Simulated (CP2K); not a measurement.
# C2H7NSSi (SMILES NC(=S)C[SiH3]): a chain of runs

We compute a geometry optimisation (PM6), then a structure relaxation, then a band of images between two shapes (PM6) of C2H7NSSi. 

Program for the calculation: CP2K 2026.2.

2 further runs of the same task are left out: 2 set aside as unsound or not needed.

### Step 1. The structure to begin with

C2H7NSSi: 12 atoms, total charge 0, spin state singlet. As SMILES, `NC(=S)C[SiH3]`. The shape is that of a GFN2-xTB optimisation. This is one conformer, not always the lowest. The run starts from this shape.

Bond lengths: N1–C2 1.345 Å, C2–S3 1.643 Å, C2–C4 1.478 Å, C4–Si5 1.922 Å, N1–H6 1.006 Å, N1–H7 1.006 Å, C4–H8 1.088 Å, C4–H9 1.091 Å, Si5–H10 1.456 Å, Si5–H11 1.462 Å, Si5–H12 1.466 Å. Some angles: N1–C2–S3 120.2°, N1–C2–C4 117.2°, S3–C2–C4 122.5°, C2–C4–Si5 109.8°, C2–N1–H6 122.0°, C2–N1–H7 118.9°, C2–C4–H8 109.4°, C2–C4–H9 110.8°, Si5–C4–H8 108.4°, Si5–C4–H9 109.8°.

### Step 2. A geometry optimisation at PM6 (run 1)

The input, molecule.xyz:

```xyz
12

N      0.135300     1.657440     0.905990
C      0.577410     0.387510     0.903920
S      2.132300     0.051780     1.315230
C     -0.370770    -0.656950     0.463600
Si    -0.237260    -0.898190    -1.438160
H     -0.810530     1.892320     0.656380
H      0.771190     2.392820     1.166130
H     -0.121830    -1.599180     0.947590
H     -1.394350    -0.390190     0.731930
H      1.121380    -1.289910    -1.786590
H     -1.211760    -1.926630    -1.800840
H     -0.591100     0.379180    -2.065190
```

The input, calc.inp:

```
&GLOBAL
  PROJECT calc
  RUN_TYPE GEO_OPT
  PRINT_LEVEL LOW
&END

&FORCE_EVAL
  METHOD QS
  &DFT
    &QS
      METHOD PM6
      EPS_DEFAULT 1.0E-10
      &SE
        &COULOMB
          CUTOFF [angstrom] 50
          RC_RANGE [angstrom] 0
        &END
        &EXCHANGE
          CUTOFF [angstrom] 50
          RC_RANGE [angstrom] 0
        &END
      &END
    &END
    &POISSON
      PERIODIC NONE
      POISSON_SOLVER ANALYTIC
    &END
    &SCF
      SCF_GUESS ATOMIC
      EPS_SCF 1.0E-07
      MAX_SCF 80
      ADDED_MOS 2
      &DIAGONALIZATION
        ALGORITHM STANDARD
      &END
      &MIXING
        METHOD DIRECT_P_MIXING
        ALPHA 0.4
      &END
    &END
    &PRINT
      &MOMENTS
        PERIODIC F
        REFERENCE COM
        MAX_MOMENT 1
      &END
      &MULLIKEN OFF
      &END
      &HIRSHFELD OFF
      &END
    &END
  &END
  &SUBSYS
    &CELL
      ABC 15.5 16.3 15.4
      PERIODIC NONE
    &END
    &TOPOLOGY
      COORD_FILE_NAME molecule.xyz
      COORD_FILE_FORMAT XYZ
      &CENTER_COORDINATES
      &END
    &END
  &END
&END

&MOTION
  &GEO_OPT
    OPTIMIZER LBFGS
    MAX_ITER 100
    MAX_FORCE 4.5E-04
    RMS_FORCE 3.0E-04
  &END
  &PRINT
    &TRAJECTORY
      &EACH
        GEO_OPT 1
      &END
    &END
    &FORCES ON
      &EACH
        GEO_OPT 1
      &END
    &END
    &RESTART OFF
    &END
    &RESTART_HISTORY OFF
    &END
  &END
&END
```

Launch:

```bash
OMP_NUM_THREADS=1 cp2k.psmp calc.inp > calc.out
```

Log (excerpt; [...] marks lines left out):

```text
CP2K| version string:                                       CP2K version 2026.2
[...]
 GLOBAL| Method name                                                        CP2K
[...]
 GLOBAL| Run type                                                        GEO_OPT
[...]
                             - Atoms:                                         12
[...]
                             - Spherical basis functions:                     37
[...]
 Number of electrons:                                                         30
[...]
     1 P_Mix/Diag. 0.40E+00    0.0     0.75590148       -20.7087906457 -2.07E+01
[...]
  *** SCF run converged in    30 steps ***
[...]
 ENERGY| Total FORCE_EVAL ( QS ) energy [hartree]            -28.194040877806067
[...]
 OPT| Step number                                                              1
[...]
 OPT| Total energy [hartree]                                      -28.1959415077
[...]
 OPT| Step number                                                             52
[...]
 OPT| Total energy [hartree]                                      -28.1983846544
[...]
 OPT| Step number                                                             53
[...]
    17 DIIS/Diag.  0.56E-07    0.0     0.00000008       -28.1983860807 -7.82E-14
  *** SCF run converged in    17 steps ***
  Core-core repulsion energy [eV]:                           2071.74164597819163
  Core Hamiltonian energy [eV]:                             -1195.40582790083022
  Two-electron integral energy [eV]:                        -3287.30585170982113
  Electronic energy [eV]:                                   -2839.05875375574078
  Total energy [eV]:                                         -767.31710777754893
  Atomic reference energy [eV]:                               767.37082910347044
  Heat of formation [kcal/mol]:                                 1.23884330415861
[...]
 ENERGY| Total FORCE_EVAL ( QS ) energy [hartree]            -28.198386080709085
[...]
```

Wall time 5.1 s (1 thread of Intel Xeon Platinum 8488C (Sapphire Rapids), shared host); peak memory 0.19 GiB.

The path in brief:

| step | energy from the first frame kept (eV) |
| --- | --- |
| 0 | 0.0000 |
| 3 | -0.0809 |
| 6 | -0.0971 |
| 9 | -0.1015 |
| 12 | -0.1052 |
| 15 | -0.1070 |
| 18 | -0.1088 |
| 21 | -0.1106 |
| 24 | -0.1116 |
| 27 | -0.1120 |
| 30 | -0.1124 |
| 33 | -0.1129 |
| 36 | -0.1133 |
| 39 | -0.1141 |
| 42 | -0.1154 |
| 45 | -0.1166 |
| 48 | -0.1178 |
| 51 | -0.1182 |
| 53 | -0.1182 |

After the run. Bond lengths: N1–C2 1.366 Å, C2–S3 1.667 Å, C2–C4 1.473 Å, C4–Si5 1.897 Å, N1–H6 1.006 Å, N1–H7 1.015 Å, C4–H8 1.126 Å, C4–H9 1.113 Å, Si5–H10 1.481 Å, Si5–H11 1.482 Å, Si5–H12 1.481 Å. Some angles: N1–C2–S3 118.1°, N1–C2–C4 119.4°, S3–C2–C4 122.5°, C2–C4–Si5 111.4°, C2–N1–H6 123.4°, C2–N1–H7 120.2°, C2–C4–H8 110.0°, C2–C4–H9 114.4°, Si5–C4–H8 105.9°, Si5–C4–H9 110.3°.

(Part 1 of 3 ends here.)
